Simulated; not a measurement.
# GaCl (SMILES [Cl][Ga]) at PBE/cc-pVTZ

What is the electronic atomisation energy of GaCl at PBE/cc-pVTZ? 

The results are computed with an electronic-structure code.

31 further runs of the same task are left out: 31 set aside as unsound or not needed.

## (1) The system as given

GaCl: 2 atoms, total charge 0, spin state singlet. SMILES: `[Cl][Ga]`. The coordinates come from a PBE0-D4/def2-TZVP relaxation.

Bond lengths: Cl1–Ga2 2.216 Å.

## (2) A single-point energy at PBE/cc-pVTZ

molecule.yaml reads:

```yaml
basis:
  gaussian: {orbitals: cc-pVTZ}
crystal:
  periodic: [false, false, false]
  atoms:
    - symbol: Cl
      position_ang: [-0.000000, 0.000000, -0.023560]
    - symbol: Ga
      position_ang: [0.000000, -0.000000, 2.192160]
hamiltonian: {xc: pbe}
accuracy: high
output: {orbitals: {seedname: orbitals}}
```

The run is started by

```sh
dft run molecule.yaml --threads 1 --pin off --max-ram 3480MiB --events-out events.jsonl --progress --plain --runs-dir runs
```

Standard output:

```text
Warning: RAYON_NUM_THREADS=1 ignored (pool sized by the plan → 1); use --threads N
Functional definition: PBE
  name "PBE"
  parameter kappa = 0.804
  parameter beta = 0.06672455060314922
  exchange = pbe_x(kappa = kappa, mu = beta*pi^2/3)
  correlation = pbe_c(beta = beta)
1035 factors; integrals over basis functions are off by at most 4.2e-9 eV
mean field evaluation 1: about -64889.5634 eV, gradient 2.6e1 eV
mean field evaluation 2: about -64881.3335 eV, gradient 6.0e1 eV
mean field evaluation 4: about -64890.8911 eV, gradient 2.7e0 eV
mean field evaluation 8: about -64890.9071 eV, gradient 6.9e-2 eV
mean field evaluation 16: about -64890.9071 eV, gradient 7.6e-7 eV
mean field -64890.90712820 eV, -2384.6968523249 hartree, gradient 2.9e-8 eV, S^2 0.000000; 0 other end points of the search recorded, 0 dependent functions left out
reference -64890.90713056 eV, -2384.6968524116 hartree; 24, 24 occupied and 53, 53 virtual orbitals, 1035 factors
Total energy: -64890.90713056 eV, -2384.6968524116 hartree
```

Wall time 3.3 s (1 thread of Arm Neoverse V2, shared host); peak memory 0.13 GiB.

## (3) The Cl atom

job.yaml reads:

```yaml
crystal:
  periodic: [false, false, false]
  atoms:
    - {symbol: Cl, position_ang: [0.000000, 0.000000, 0.000000]}
basis:
  gaussian:
    orbitals: cc-pVTZ
magnetization:
  spin_polarized: true
  initial_magnetization: 1
hamiltonian:
  xc: {name: PBE}
accuracy: high
```

Run the same way, it converges to -459.96546 Eh (log not shown).

## (4) The Ga atom, same level

in.yaml reads:

```yaml
crystal:
  periodic: [false, false, false]
  atoms:
    - symbol: Ga
      position_ang: [0.000000, 0.000000, 0.000000]
basis:
  gaussian: {orbitals: cc-pVTZ}
magnetization: {spin_polarized: true, initial_magnetization: 1}
hamiltonian: {xc: {name: PBE}}
accuracy: high
```

The run is started by

```sh
dft run in.yaml --threads 1 --pin off --max-ram 3480MiB --events-out events.jsonl --progress --plain --runs-dir runs
```

Standard output:

```text
Warning: RAYON_NUM_THREADS=1 ignored (pool sized by the plan → 1); use --threads N
Functional definition: PBE
  name "PBE"
  parameter kappa = 0.804
  parameter beta = 0.06672455060314922
  exchange = pbe_x(kappa = kappa, mu = beta*pi^2/3)
  correlation = pbe_c(beta = beta)
448 factors; integrals over basis functions are off by at most 3.6e-9 eV
mean field evaluation 1: about -52369.3784 eV, gradient 1.2e1 eV
mean field evaluation 2: about -52369.3275 eV, gradient 1.2e1 eV
mean field evaluation 4: about -52369.6770 eV, gradient 7.2e-2 eV
mean field evaluation 8: about -52369.6750 eV, gradient 2.1e-3 eV
mean field evaluation 16: about -52369.6133 eV, gradient 2.4e0 eV
mean field evaluation 32: about -52369.6750 eV, gradient 2.6e-3 eV
mean field -52369.67498361 eV, -1924.5500582070 hartree, gradient 5.7e-8 eV, S^2 0.752312; 1 other end points of the search recorded, 0 dependent functions left out
reference -52369.67498581 eV, -1924.5500582880 hartree; 16, 15 occupied and 27, 28 virtual orbitals, 448 factors
Total energy: -52369.67498581 eV, -1924.5500582880 hartree
```

Run time: 2.5 s. Hardware: 1 thread of Arm Neoverse V2, shared host; peak memory 0.098 GiB.

## (5) What came out

Level: PBE/cc-pVTZ.

| quantity | value |
| --- | --- |
| molecule: total energy | -2384.69685 Eh |
| molecule: HOMO energy | -6.51 eV |
| molecule: LUMO energy | -2.40 eV |
| molecule: HOMO–LUMO gap | 4.10 eV |
| Cl atom: total energy | -459.96546 Eh |
| Cl atom: ⟨S²⟩ | 0.753 |
| Ga atom: total energy | -1924.55006 Eh |
| Ga atom: ⟨S²⟩ | 0.752 |
| electronic atomisation energy | 4.934 eV |

What this shows: Taking the molecule apart into free atoms costs 4.93 eV (476 kJ/mol), before zero-point energy and without spin-orbit coupling.
